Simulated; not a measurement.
# BP4: one candidate of a structure search, part 2 of 3

Where does this trial cell of BP4 go when cell and atoms are let free?

DFT PBE, scalar-relativistic, plane waves, PAW. Earlier steps stand in the parts before.

### Step 4. Another rough relaxation

The end of the coarse run is made exact in the group found at a tolerance of 0.06 Å and reduced to its primitive cell.

input.yaml reads:

```yaml
crystal:
  lattice:
    - [-2.6410097229, 2.6410097229, 2.6410097229]
    - [2.6410097229, -2.6410097229, 2.6410097229]
    - [2.6410097229, 2.6410097229, -2.6410097229]
  atoms:
    - { symbol: B, position: [0.0, 0.0, 0.0] }
    - { symbol: P, position: [0.4346632849, 0.4346632849, 0.4346632849] }
    - { symbol: P, position: [0.5653367151, 0.0, 0.0] }
    - { symbol: P, position: [0.0, 0.0, 0.5653367151] }
    - { symbol: P, position: [0.0, 0.5653367151, 0.0] }
basis:
  ecutwfc: 420
kpoints:
  mp_grid: { grid: [6, 6, 6] }
hamiltonian:
  xc: pbe
scf:
  occupations: { method: gaussian, width: 0.1 }
  lower_state_search: "off"
output:
  forces: true
  stress: true
  eigenvalues: true
relax:
  adjacent_minimum: "off"
  f_tol: 0.04
  max_steps: 70
  cell: { stress_tol: 0.4 }
```

On the command line:

```
dft run input.yaml --threads 1 --pin off --max-ram 2560MiB --backend cpu --events-out ev --progress --plain --runs-dir out
```

The program printed:

```text
Warning: RAYON_NUM_THREADS=1 ignored (pool sized by the plan → 1); use --threads N
Engine: dft, aarch64-unknown-linux-gnu
Pseudopotentials: kind: paw
Pseudopotential: B, paw, valence charge 3, recommended cutoff 420 eV (normal), B.paw
Pseudopotential: P, paw, valence charge 5, recommended cutoff 420 eV (normal), P.paw
Functional definition: PBE
  parameter kappa = 0.804
  parameter beta = 0.06672455060314922
  exchange = pbe_x(kappa = kappa, mu = beta*pi^2/3)
  correlation = pbe_c(beta = beta)
Crystal: 5 atoms, lattice volume = 73.683 Å³
Basis set: ecut = 420 eV, 1433 PW (Γ), exchange–correlation on 64×64×64 points (8 copies of the dense FFT grid, shifted against one another)
Bands: 17, of which v1, the nominal top of the filled ones, is band 12 counted from 1 (11 counted from 0)
Symmetry: 24 space group operations
Space group: I-43m (ITA 217), of the structure as read, at distance tolerance 4.2e-5 Å
k-points: 16 of 216 (time reversal used)
Non-local potential: B, projectors of the file, l = 0: 2, l = 1: 2, l = 2: 1
Non-local potential: P, projectors of the file, l = 0: 2, l = 1: 2, l = 2: 2
PAW form: soft (Blöchl's): semilocal exchange-correlation on the pseudo side does not see the compensation charge
PAW one-centre angular grid: B, 110 points (default); XC on 64 Gauss nodes
PAW one-centre angular grid: P, 110 points (default); XC on 64 Gauss nodes
Initial density: superposition of atomic densities (neutral atoms: chi_scale 0, normalization atom), corrected by the library's trained network
Initial wavefunctions: pseudopotential atomic-orbital guess
Functional: x = pbe(κ = 0.804, μ = 0.2195149727645171), c = pbe(β = 0.06672455060314922)
SCF iter   1: F=—  HF=-3175.323503 eV  |F-HF|=—  |Δ(HF+E_count)|=         —  Δρ=4.64e-3  dr2=1.26e-2  ethr=1.77e-3  ⟨swp⟩=7.5  Hψ=1860  notcnv=0
preconditioner: auto → Kerker (q_TF=auto, 2.247 Å⁻¹)  [metal: Δε(μ)=0.097 eV  Ē_g=8.789 eV  σ=0.100 eV  W_gap=0.49  n_scr=12 (ndim 8)  ℏωp=20.7 eV  f_vac=0.000  D(μ)=3.38/eV (n_scr^D=18)]
SCF iter   2: F=—  HF=-3175.322490 eV  |F-HF|=—  |Δ(HF+E_count)|=   1.01e-3  Δρ=2.49e-3  dr2=2.63e-3  ethr=5.50e-5  ⟨swp⟩=1.4  Hψ=406  notcnv=0
SCF iter   3: F=—  HF=-3175.322627 eV  |F-HF|=—  |Δ(HF+E_count)|=   1.37e-4  Δρ=5.83e-4  dr2=1.71e-4  ethr=1.14e-5  ⟨swp⟩=2.1  Hψ=412  notcnv=0
SCF iter   4: F=—  HF=-3175.322645 eV  |F-HF|=—  |Δ(HF+E_count)|=   1.76e-5  Δρ=6.90e-5  dr2=1.98e-6  ethr=7.43e-7  ⟨swp⟩=2.6  Hψ=440  notcnv=0
SCF iter   5: F=—  HF=-3175.322637 eV  |F-HF|=—  |Δ(HF+E_count)|=   7.72e-6  Δρ=7.55e-6  dr2=3.52e-8  ethr=8.60e-9  ⟨swp⟩=2.8  Hψ=446  notcnv=0
SCF iter   6: F=-3175.322637 eV  HF=-3175.322637 eV  |F-HF|=5.74e-10  |Δ(HF+E_count)|=   1.17e-8  Δρ=1.39e-6  dr2=1.35e-9  ethr=1.53e-10  ⟨swp⟩=5.9  Hψ=1301  notcnv=0
SCF 1 converged in 6 iterations: F = -3175.322637 eV  dr2 = 1.35e-9
relax step   1: F+E_penalty+E_count = -3175.32263696 eV  Δ(F+E_penalty+E_count) = +0.000e0 eV  max|allowed force component| = 5.509e-2 eV/Å  Δτ_max = 0.0000 Å  P = -1.029 GPa  Ω = 73.683 Å³  (6 SCF iters, dr2 threshold 1.00e-7 eV, accepted)
Crystal: 5 atoms, lattice volume = 72.758 Å³
Initial density: handed on by an earlier stage of this run
Initial wavefunctions: those handed on with the density
iter 1 solved again at ethr=2.51e-6 eV; its pass at ethr=3.10e-3 eV (dr2=5.77e-4 eV) is discarded
SCF iter   1: F=—  HF=-3175.330047 eV  |F-HF|=—  |Δ(HF+E_count)|=         —  Δρ=9.53e-4  dr2=5.24e-4  ethr=2.51e-6  ⟨swp⟩=2.9  Hψ=1894  notcnv=0
preconditioner: auto → Kerker (q_TF=auto, 2.252 Å⁻¹)  [metal: Δε(μ)=0.091 eV  Ē_g=8.861 eV  σ=0.100 eV  W_gap=0.42  n_scr=12 (ndim 8)  ℏωp=20.9 eV  f_vac=0.000  D(μ)=2.83/eV (n_scr^D=18)]
SCF iter   2: F=—  HF=-3175.329967 eV  |F-HF|=—  |Δ(HF+E_count)|=   8.04e-5  Δρ=5.13e-4  dr2=1.56e-4  ethr=2.28e-6  ⟨swp⟩=1.2  Hψ=278  notcnv=0
SCF iter   3: F=—  HF=-3175.329942 eV  |F-HF|=—  |Δ(HF+E_count)|=   2.47e-5  Δρ=1.26e-4  dr2=1.36e-5  ethr=6.80e-7  ⟨swp⟩=1.7  Hψ=379  notcnv=0
SCF iter   4: F=—  HF=-3175.329944 eV  |F-HF|=—  |Δ(HF+E_count)|=   1.16e-6  Δρ=3.33e-5  dr2=1.19e-6  ethr=5.90e-8  ⟨swp⟩=2.4  Hψ=459  notcnv=0
SCF iter   5: F=-3175.329944 eV  HF=-3175.329944 eV  |F-HF|=1.54e-8  |Δ(HF+E_count)|=   6.04e-7  Δρ=5.19e-6  dr2=1.50e-8  ethr=2.17e-9  ⟨swp⟩=6.5  Hψ=1352  notcnv=0
SCF 2 converged in 5 iterations: F = -3175.329944 eV  dr2 = 1.50e-8
relax step   2: F+E_penalty+E_count = -3175.32994421 eV  Δ(F+E_penalty+E_count) = -7.307e-3 eV  max|allowed force component| = 5.907e-2 eV/Å  Δτ_max = 0.0093 Å  P = -0.094 GPa  Ω = 72.758 Å³  energy of the carried Pulay correction = +3.220e-4 eV  (5 SCF iters, dr2 threshold 5.00e-7 eV, accepted)
Crystal: 5 atoms, lattice volume = 71.926 Å³
iter 1 solved again at ethr=3.51e-5 eV; its pass at ethr=3.10e-3 eV (dr2=8.06e-3 eV) is discarded
SCF iter   1: F=—  HF=-3175.336208 eV  |F-HF|=—  |Δ(HF+E_count)|=         —  Δρ=3.00e-3  dr2=7.61e-3  ethr=3.51e-5  ⟨swp⟩=1.8  Hψ=1921  notcnv=0
preconditioner: auto → none  [insulator: Δε(μ)=0.110 eV  Ē_g=8.924 eV  σ=0.100 eV  W_gap=0.56  n_scr=12 (ndim 8)  ℏωp=21.0 eV  f_vac=0.000  D(μ)=1.28/eV (n_scr^D=12)  ε∞_Penn≈6.5]
SCF iter   2: F=—  HF=-3175.334322 eV  |F-HF|=—  |Δ(HF+E_count)|=   1.89e-3  Δρ=9.94e-4  dr2=5.65e-4  ethr=3.31e-5  ⟨swp⟩=2.0  Hψ=372  notcnv=0
SCF iter   3: F=—  HF=-3175.334221 eV  |F-HF|=—  |Δ(HF+E_count)|=   1.01e-4  Δρ=1.78e-4  dr2=1.24e-5  ethr=2.46e-6  ⟨swp⟩=2.2  Hψ=417  notcnv=0
SCF iter   4: F=—  HF=-3175.334213 eV  |F-HF|=—  |Δ(HF+E_count)|=   8.51e-6  Δρ=1.75e-5  dr2=1.44e-7  ethr=5.39e-8  ⟨swp⟩=2.0  Hψ=400  notcnv=0
iter 5 did not close the SCF: its close was put off for the readings that it lacked (scf_convergence_deferred on its scf_iter line)
SCF iter   5: F=-3175.334213 eV  HF=-3175.334213 eV  |F-HF|=9.69e-10  |Δ(HF+E_count)|=   6.10e-8  Δρ=1.70e-6  dr2=1.14e-9  ethr=6.28e-10  ⟨swp⟩=2.4  Hψ=448  notcnv=0
SCF iter   6: F=-3175.334213 eV  HF=-3175.334213 eV  |F-HF|=3.05e-11  |Δ(HF+E_count)|=   1.12e-9  Δρ=2.76e-7  dr2=2.90e-11  ethr=4.97e-12  ⟨swp⟩=2.3  Hψ=1094  notcnv=0
SCF 3 converged in 6 iterations: F = -3175.334213 eV  dr2 = 2.90e-11
relax step   3: F+E_penalty+E_count = -3175.33421285 eV  Δ(F+E_penalty+E_count) = -4.269e-3 eV  max|allowed force component| = 8.361e-3 eV/Å  Δτ_max = 0.0230 Å  P = +0.316 GPa  Ω = 71.926 Å³  energy of the carried Pulay correction = +6.151e-4 eV  (6 SCF iters, dr2 threshold 2.18e-7 eV, accepted)
Initial wavefunctions: pseudopotential atomic-orbital guess (no wavefunctions were taken with the density)
iter 1 solved again at ethr=1.73e-7 eV; its pass at ethr=3.10e-3 eV (dr2=3.97e-5 eV) is discarded
SCF iter   1: F=—  HF=-3175.333722 eV  |F-HF|=—  |Δ(HF+E_count)|=         —  Δρ=2.48e-5  dr2=4.75e-8  ethr=1.73e-7  ⟨swp⟩=3.0  Hψ=2549  notcnv=0
preconditioner: auto → none  [insulator: Δε(μ)=0.114 eV  Ē_g=8.927 eV  σ=0.100 eV  W_gap=0.57  n_scr=12 (ndim 8)  ℏωp=21.0 eV  f_vac=0.000  D(μ)=1.41/eV (n_scr^D=12)  ε∞_Penn≈6.5]
SCF iter   2: F=—  HF=-3175.333719 eV  |F-HF|=—  |Δ(HF+E_count)|=   2.52e-6  Δρ=1.27e-5  dr2=1.12e-8  ethr=2.07e-10  ⟨swp⟩=2.2  Hψ=468  notcnv=0
iter 3 did not close the SCF: its close was put off for the readings that it lacked (scf_convergence_deferred on its scf_iter line)
SCF iter   3: F=-3175.333720 eV  HF=-3175.333720 eV  |F-HF|=5.78e-10  |Δ(HF+E_count)|=   8.72e-8  Δρ=1.21e-6  dr2=2.80e-10  ethr=4.87e-11  ⟨swp⟩=2.1  Hψ=451  notcnv=0
iter 4 did not close the SCF: its close was put off for the readings that it lacked (scf_convergence_deferred on its scf_iter line)
SCF iter   4: F=-3175.333720 eV  HF=-3175.333720 eV  |F-HF|=4.55e-12  |Δ(HF+E_count)|=  6.85e-10  Δρ=1.06e-7  dr2=3.71e-12  ethr=1.22e-12  ⟨swp⟩=2.1  Hψ=460  notcnv=0
iter 5 did not close the SCF: its close was put off for the readings that it lacked (scf_convergence_deferred on its scf_iter line)
SCF iter   5: F=-3175.333720 eV  HF=-3175.333720 eV  |F-HF|=4.55e-13  |Δ(HF+E_count)|=  3.18e-12  Δρ=1.16e-8  dr2=5.58e-14  ethr=1.00e-12  ⟨swp⟩=1.0  Hψ=272  notcnv=0
iter 6 did not close the SCF: its close was put off for the readings that it lacked (scf_convergence_deferred on its scf_iter line)
SCF iter   6: F=-3175.333720 eV  HF=-3175.333720 eV  |F-HF|=0.00e0  |Δ(HF+E_count)|=  4.55e-13  Δρ=2.87e-9  dr2=2.63e-15  ethr=1.00e-12  ⟨swp⟩=1.0  Hψ=272  notcnv=0
SCF iter   7: F=-3175.333720 eV  HF=-3175.333720 eV  |F-HF|=0.00e0  |Δ(HF+E_count)|=  9.09e-13  Δρ=9.08e-10  dr2=2.65e-16  ethr=1.00e-12  ⟨swp⟩=2.4  Hψ=934  notcnv=0
SCF 4 converged in 7 iterations: F = -3175.333720 eV  dr2 = 2.65e-16
relax step   4: F+E_penalty+E_count = -3175.33371955 eV  Δ(F+E_penalty+E_count) = +4.933e-4 eV  max|allowed force component| = 8.298e-3 eV/Å  Δτ_max = 0.0000 Å  P = +0.302 GPa  Ω = 71.926 Å³  stress off target by 3.02e-1 GPa  SCF on the basis re-selected at this cell (its energy is not comparable with the rows above)  (7 SCF iters)
basis re-selected at this cell: Δ(F+E_penalty+E_count) = +4.933e-4 eV, ΔP = -0.014 GPa vs the last step (what re-selecting the basis moved, of the pressure what is left beyond the Pulay correction that the steps carried, after the strain that the cell walked since its last selection, with what the two solves' SCF thresholds leave and, on support functions, any second-order correction that the steps lacked; it is no measure of the basis error at this ecutwfc). This SCF's stress stands 3.02e-1 GPa from its target on what of the cell is left free (relax.cell.stress_tol is 4.00e-1 GPa) and its largest allowed force component is 8.30e-3 eV/Å (relax.f_tol is 4.00e-2 eV/Å): within both
SCF converged after 7 iterations
Free energy (F): -3175.333720 eV
Harris-Foulkes:  -3175.333720 eV  (|F-HF|=0.00e0)
Internal energy: -3175.326681 eV  (E = F + TS)
E sigma→0 (E₀):  -3175.330200 eV
Entropy (-TS):   -0.007039 eV (-1.408 meV/atom)
Fermi energy:    9.182383 eV
--- Per-component energies (eV) ---
  E_band       = 71.290297
  E_kinetic    = 326.272675
  E_local      = -177.580501  (includes V_loc(G=0)·N_el)
  E_nonlocal   = 146.667947
  E_hartree    = 44.203180
  E_xc         = -276.904758
  E_vxc        = -280.077273  (∫ρ·V_xc dr)
  E_paw        = -2355.401606  (= ΣΔE_a)
  E_vpaw       = -32.398923  (= ΣTr[D̂ρ^β])
  E_aug_tail   = 0.000012  (compensation charges beyond the density's cutoff)
  E_ewald      = -882.583630
  E_smearing   = -0.007039  (= −TS)
  E_closure    = 0.000000  (closes the sum)
  Σ components = -3175.333720   (vs F -3175.333720, Δ=0.00e0)
--- Forces (eV/Å), atoms counted from 1 ---
  atom   1  B     -0.00000000    -0.00000000    -0.00000000
  atom   2  P     -0.00829826    -0.00829826    -0.00829826
  atom   3  P     -0.00829826     0.00829826     0.00829826
  atom   4  P      0.00829826     0.00829826    -0.00829826
  atom   5  P      0.00829826    -0.00829826     0.00829826
  max |Σ_I F_I| component: 3.82e-17 eV/Å
--- Stress (GPa, compression-positive) ---
        0.302029      -0.000000      -0.000000
        0.000000       0.302029       0.000000
       -0.000000       0.000000       0.302029
  P = ⅓ Tr σ = 0.3020 GPa (3.020 kbar)
--- Band table (eV; the first three rows and the last of 16) ---
  k-point 0: bands = ["-6.3254", "1.0401", "1.0401", "1.0401", "2.7385", "2.7385", "2.7385", "4.4680", "5.2971", "5.2971", "5.2971", "10.6871", "10.6871", "12.1643", "12.1643", "12.1643", "15.2280"]
  k-point 1: bands = ["-6.0710", "-0.2538", "0.2846", "0.8169", "2.6143", "2.7918", "3.8855", "5.3264", "5.4202", "5.7925", "6.1557", "10.4780", "10.9524", "11.5493", "11.7707", "12.2810", "15.5860"]
  k-point 2: bands = ["-5.3320", "-2.1742", "-0.4498", "0.4274", "2.5095", "2.5244", "5.6761", "5.7882", "6.3450", "7.9357", "8.0510", "8.5612", "9.2501", "11.9026", "12.7902", "13.0161", "14.5487"]
  k-point 15: bands = ["-2.5824", "-2.5824", "-2.5824", "-2.2557", "2.4071", "2.4071", "5.7759", "7.1256", "7.1256", "7.1256", "9.2875", "9.2875", "9.2875", "14.7643", "14.9512", "14.9512", "14.9512"]
--- Relaxed structure (3 steps of the walk, 3 accepted, 1 SCFs on fresh bases) ---
  F+E_penalty+E_count = -3175.33371955 eV   max|allowed force component| = 8.298e-3 eV/Å   (the final SCF, on the basis selected at the relaxed cell)
  cell:  # Å, volume = 71.9261 Å³
    - [-2.6198445622225925, 2.6198445622225925, 2.6198445622225925]
    - [2.6198445622225925, -2.6198445622225925, 2.6198445622225925]
    - [2.6198445622225925, 2.6198445622225925, -2.6198445622225925]
  atoms:
    - { symbol: B, position: [-3.284205016238957e-20, -1.9705230097433734e-19, -1.6421025081194776e-19] }
    - { symbol: P, position: [0.4417176972899008, 0.4417176972899008, 0.4417176972899008] }
    - { symbol: P, position: [0.5582823027100993, 0.0, 0.0] }
    - { symbol: P, position: [0.0, 0.0, 0.5582823027100993] }
    - { symbol: P, position: [0.0, 0.5582823027100993, 0.0] }
```

It took 9.4 s on 1 thread of Arm Neoverse V2, shared host; peak memory 0.32 GiB.

The steps of the relaxation:

```
step  energy from step 1 (eV/cell)  largest force component (eV/Å)  pressure (GPa)  volume (Å³)
   1                        0.0000                          0.0551           -1.03        73.68
   2                       -0.0073                          0.0591           -0.09        72.76
   3                       -0.0116                          0.0084            0.32        71.93
   4                       -0.0111                          0.0083            0.30        71.93
```

Step 1 is the start. Step 4 repeats the geometry before it on a plane-wave basis chosen anew for that cell, so its energy need not be comparable with the rows above.

Lengths and angles in the start's conventional setting:

|  | before | after | change |
| --- | --- | --- | --- |
| a (Å) | 5.282 | 5.240 | -0.8 % |
| b (Å) | 5.282 | 5.240 | -0.8 % |
| c (Å) | 5.282 | 5.240 | -0.8 % |
| volume (Å³/atom) | 14.74 | 14.39 | -2.4 % |
| shortest distance (Å) | 1.988 | 2.004 | +0.8 % |
| space group (0.01 Å) | I-43m | I-43m | same |

Forces and stress were held to the start's 24 operations: a distortion of lower symmetry was not tested.

(Part 2 of 3 ends here.)
